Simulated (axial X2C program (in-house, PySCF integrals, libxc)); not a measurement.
# RaZn⁻: bond curves with and without spin–orbit coupling

What are the state, bond length, wavenumber and bond energy of RaZn⁻, and what does spin–orbit coupling change?

The runs use an in-house X2C program for linear molecules on PySCF integrals; all-electron X2C, Ra dyall-av2z, Zn dyall-av2z.

All values are calculated.

## Step 1: Set-up

Input file task.json:

```json
{"zs": [88, 30], "q": -1, "bas": ["dyall-av2z", "dyall-av2z"], "levels": ["PBE0", "HF", "M06", "r2SCAN0"], "cc": false, "r0": 3.19, "npts": 10, "nst": 2, "ntry": 6, "opt": {"maxit": 7}}
```

Keys: zs atomic numbers; q charge; bas basis sets; levels methods (HF also brings MP2); cc coupled cluster on or off; r0 starting distance in Å; npts points asked for on the curve; nst determinants followed; ntry starts of the search; maxit SCF iteration limit on the curve.

The run is started by

```sh
$ python so2c.py task.json out
```

Spin-free means the one-electron spin-free X2C Hamiltonian; two-component (2c) means X2C with spin–orbit coupling and atomic mean-field two-electron Coulomb and Gaunt terms. Basis: Ra dyall-av2z contracted to [14s16p11d5f], Zn dyall-av2z contracted to [8s9p6d2f]; Gaussian nuclei, density fitting. Masses: Ra 226.025 u, Zn 63.929 u.

Notation: σ, π±, δ± give the projection m of an orbital's angular momentum (0, ±1, ±2), α and β its spin, Λ and M_S the sums; ω is the projection of a spinor's total angular momentum and Ω the sum. Logs are in hartree.

The results follow Hamiltonian by Hamiltonian and level by level.

## Step 2: Which state to follow

PBE0 moves the distance from 3.190 Å to 3.741 Å and compares determinants there.

Spin-free determinants:

```json
{"ΔE (eV)": "0.00", "state": "M_S = 1/2, Λ = 1", "open shells": "beyond closed shells: π+α"}
{"ΔE (eV)": "0.10", "state": "M_S = 1/2, Λ = 0", "open shells": "beyond closed shells: σα"}
{"ΔE (eV)": "0.84", "state": "M_S = 1/2, Λ = 2", "open shells": "beyond closed shells: δ+α"}
{"ΔE (eV)": "1.06", "state": "M_S = 3/2, Λ = 0", "open shells": "beyond closed shells: σα, π+α, π-α"}
{"ΔE (eV)": "1.10", "state": "M_S = 3/2, Λ = 1", "open shells": "beyond closed shells: 2 × σα, π+α"}
{"ΔE (eV)": "1.12", "state": "M_S = 3/2, Λ = 2", "open shells": "beyond closed shells: σα, 2 × π+α"}
{"ΔE (eV)": "1.26", "state": "M_S = 1/2, Λ = 0", "open shells": "beyond closed shells: σβ, π+α, π-α"}
```

Two-component determinants:

| ΔE (eV) | state | open shells |
| --- | --- | --- |
| 0.00 | Ω = 1/2 | unpaired: ω = 1/2 |
| 0.10 | Ω = 3/2 | unpaired: ω = 3/2 |
| 0.92 | Ω = 5/2 | unpaired: ω = 5/2 |
| 1.20 | Ω = 5/2 | unpaired: 2 × ω = 1/2, ω = 3/2 |
| 1.30 | Ω = 3/2 | unpaired: 3 × ω = 1/2 |
| 1.31 | Ω = 1/2 | unpaired: 2 × ω = -1/2, ω = 3/2 |
| 1.73 | Ω = 7/2 | unpaired: 2 × ω = 1/2, ω = 5/2 |

## Step 3: PBE0, spin-free

State followed: M_S = 1/2, Λ = 1 (beyond closed shells: π+α). The scan is laid around 3.741 Å, a first estimate of the minimum, and this SCF restarts from the orbitals of the search.

The SCF at the reference distance of 3.741 Å:

```text
spin-free X2C-1e  PBE0
basis functions 231  fitting functions 1368  grid points 5808
iter        total energy     max residual
   1     -26777.250942089     1.44e-05
   2     -26777.250942091     2.95e-05
   3     -26777.250942132     5.95e-06
   4     -26777.250942138     3.22e-06
   5     -26777.250942141     2.03e-06
   6     -26777.250942144     1.44e-06
   7     -26777.250942146     5.30e-07
converged
one-electron -37256.75471173  Coulomb 10625.54411491  exact exchange -127.84052834  xc functional -391.63682228  nuclear repulsion 373.43700530
```

Along the bond, energies from the lowest point:

```tsv
R (Å)	E (eV)	μ (D)	HOMO (eV)	LUMO (eV)	iterations
3.517	not converged	n/a	n/a	n/a	14
3.629	not converged	n/a	n/a	n/a	14
3.741	0.0000	-2.76	0.61	1.24	7
3.872	not converged	n/a	n/a	n/a	14
4.003	not converged	n/a	n/a	n/a	14
4.171	not converged	n/a	n/a	n/a	14
```

Dipoles are positive if Zn is the positive end and refer to the centre of mass.

No constants are quoted: only 1 points converged.

## Step 4: HF, spin-free

The SCF at the reference distance of 3.741 Å:

```text
spin-free X2C-1e  HF
basis functions 231  fitting functions 1368  grid points 5808
iter        total energy     max residual
   1     -26769.135704880     9.03e-01
   2     -26769.183723759     1.09e-02
   3     -26769.186358546     1.35e-02
   4     -26769.187687043     2.27e-03
   5     -26769.188118216     1.42e-03
   6     -26769.188372276     1.04e-03
   7     -26769.188545831     8.90e-04
NOT converged
one-electron -37254.24728542  Coulomb 10623.18518633  exact exchange -511.56345204  xc functional 0.00000000  nuclear repulsion 373.43700530
```

No constants are quoted: only 0 points converged.

## Step 5: M06, spin-free

The SCF at the reference distance of 3.741 Å:

```text
spin-free X2C-1e  M06
basis functions 231  fitting functions 1368  grid points 5808
iter        total energy     max residual
   1     -26777.878327052     5.34e-01
   2     -26777.896903704     5.37e-03
   3     -26777.897655377     7.71e-03
   4     -26777.898186700     2.31e-03
   5     -26777.898371275     6.69e-04
   6     -26777.898466327     6.43e-04
   7     -26777.898530424     5.70e-04
NOT converged
one-electron -37256.65785717  Coulomb 10625.48598634  exact exchange -138.07995518  xc functional -382.08370971  nuclear repulsion 373.43700530
```

No constants are quoted: only 0 points converged.

## Step 6: r2SCAN0, spin-free

Output at 3.741 Å:

```text
spin-free X2C-1e  r2SCAN0
basis functions 231  fitting functions 1368  grid points 5808
iter        total energy     max residual
   1     -26777.215284942     2.43e-01
   2     -26777.220085617     6.47e-03
   3     -26777.219960417     9.82e-03
   4     -26777.220386748     9.30e-04
   5     -26777.220420991     3.77e-04
   6     -26777.220444466     3.51e-04
   7     -26777.220464379     3.15e-04
NOT converged
one-electron -37255.82193762  Coulomb 10624.63681346  exact exchange -127.85134357  xc functional -391.62100194  nuclear repulsion 373.43700530
```

No constants are quoted: only 0 points converged.

## Step 7: A higher determinant, spin-free

State: M_S = 1/2, Λ = 0 (beyond closed shells: σα).

Output at the reference distance:

```text
spin-free X2C-1e  PBE0
basis functions 231  fitting functions 1368  grid points 5808
iter        total energy     max residual
   1     -26777.247227926     4.06e-06
   2     -26777.247227928     2.98e-06
   3     -26777.247227929     1.48e-06
converged
one-electron -37255.87360955  Coulomb 10624.67298028  exact exchange -127.84183598  xc functional -391.64176798  nuclear repulsion 373.43700530
```

```tsv
R (Å)	E above the lowest PBE0 point (eV)
3.517	n/a
3.629	n/a
3.741	0.101
3.872	n/a
4.003	n/a
4.171	n/a
```

No constants are quoted: only 1 points converged.

## Step 8: PBE0, 2c

State followed: Ω = 1/2 (unpaired: ω = 1/2). The scan is laid around 3.741 Å, a first estimate of the minimum, and this SCF restarts from the orbitals of the search.

The SCF at the reference distance of 3.741 Å:

```text
two-component X2C + atomic mean field  PBE0
basis functions 231  fitting functions 1368  grid points 5808
iter        total energy     max residual
   1     -26794.475169276     4.70e-06
   2     -26794.475169287     4.20e-06
   3     -26794.475169289     2.46e-06
   4     -26794.475169293     1.24e-06
   5     -26794.475169294     7.90e-07
converged
one-electron -37246.21616477  Coulomb 10624.64151798  exact exchange -127.87186014  xc functional -391.87138109  nuclear repulsion 373.43700530  atomic mean-field constant -26.59428658
```

Along the bond, energies from the lowest point:

```tsv
R (Å)	E (eV)	μ (D)	HOMO (eV)	LUMO (eV)	iterations
3.517	not converged	n/a	n/a	n/a	14
3.629	not converged	n/a	n/a	n/a	14
3.741	0.0000	-2.11	0.57	1.27	5
3.872	not converged	n/a	n/a	n/a	14
4.003	not converged	n/a	n/a	n/a	14
4.171	not converged	n/a	n/a	n/a	14
```

Dipoles are positive if Zn is the positive end and refer to the centre of mass.

No constants are quoted: only 1 points converged.

## Step 9: HF, 2c

The SCF at the reference distance of 3.741 Å:

```text
two-component X2C + atomic mean field  HF
basis functions 231  fitting functions 1368  grid points 5808
iter        total energy     max residual
   1     -26786.219368643     9.77e-01
   2     -26786.267575288     1.14e-02
   3     -26786.270241120     1.34e-02
   4     -26786.271588557     2.20e-03
   5     -26786.272058001     1.29e-03
   6     -26786.272360002     1.08e-03
   7     -26786.272585278     9.32e-04
NOT converged
one-electron -37243.83972568  Coulomb 10622.41271136  exact exchange -511.68828968  xc functional 0.00000000  nuclear repulsion 373.43700530  atomic mean-field constant -26.59428658
```

No constants are quoted: only 0 points converged.

## Step 10: M06, 2c

The SCF at the reference distance of 3.741 Å:

```text
two-component X2C + atomic mean field  M06
basis functions 231  fitting functions 1368  grid points 5808
iter        total energy     max residual
   1     -26794.975495569     5.47e-01
   2     -26794.994706215     6.89e-03
   3     -26794.995548287     7.66e-03
   4     -26794.996130801     2.50e-03
   5     -26794.996359039     7.64e-04
   6     -26794.996480688     5.92e-04
   7     -26794.996565119     4.71e-04
NOT converged
one-electron -37246.08114817  Coulomb 10624.54455647  exact exchange -138.11370166  xc functional -382.18899049  nuclear repulsion 373.43700530  atomic mean-field constant -26.59428658
```

No constants are quoted: only 0 points converged.

## Step 11: r2SCAN0, 2c

Output at 3.741 Å:

```text
two-component X2C + atomic mean field  r2SCAN0
basis functions 231  fitting functions 1368  grid points 5808
iter        total energy     max residual
   1     -26794.299073428     2.44e-01
   2     -26794.304394402     6.46e-03
   3     -26794.304275626     9.80e-03
   4     -26794.304704356     8.63e-04
   5     -26794.304741079     3.88e-04
   6     -26794.304767416     3.60e-04
   7     -26794.304790169     3.29e-04
NOT converged
one-electron -37245.26537337  Coulomb 10623.71486412  exact exchange -127.88231452  xc functional -391.71468511  nuclear repulsion 373.43700530  atomic mean-field constant -26.59428658
```

No constants are quoted: only 0 points converged.

## Step 12: A higher determinant, 2c

State: Ω = 3/2 (unpaired: ω = 3/2).

Output at the reference distance:

```text
two-component X2C + atomic mean field  PBE0
basis functions 231  fitting functions 1368  grid points 5808
iter        total energy     max residual
   1     -26794.471645301     6.56e-06
   2     -26794.471645315     4.31e-06
   3     -26794.471645320     3.87e-06
   4     -26794.471645327     3.08e-06
   5     -26794.471645330     5.59e-07
   6     -26794.471645331     2.99e-07
converged
one-electron -37245.79553792  Coulomb 10624.22025891  exact exchange -127.87073874  xc functional -391.86834631  nuclear repulsion 373.43700530  atomic mean-field constant -26.59428658
```

```tsv
R (Å)	E above the lowest PBE0 point (eV)
3.517	n/a
3.629	n/a
3.741	0.096
3.872	n/a
4.003	n/a
4.171	n/a
```

No constants are quoted: only 1 points converged.

Time for the job: 6.2 min (1 thread, shared host).

## Step 13: Results

No curve gave constants.

**Reading.** One setting of the input is poor: too few iterations allowed (7 iterations an attempt). The numbers above are not properties of RaZn⁻; the cure is to run again with the usual setting.

Cost: 11 timed runs behind this (inputs of 2 atoms; 10 unconverged or failed) lasted 8.8 s to 2.2 min of wall time each (median 19 s), on one thread (processor not recorded).
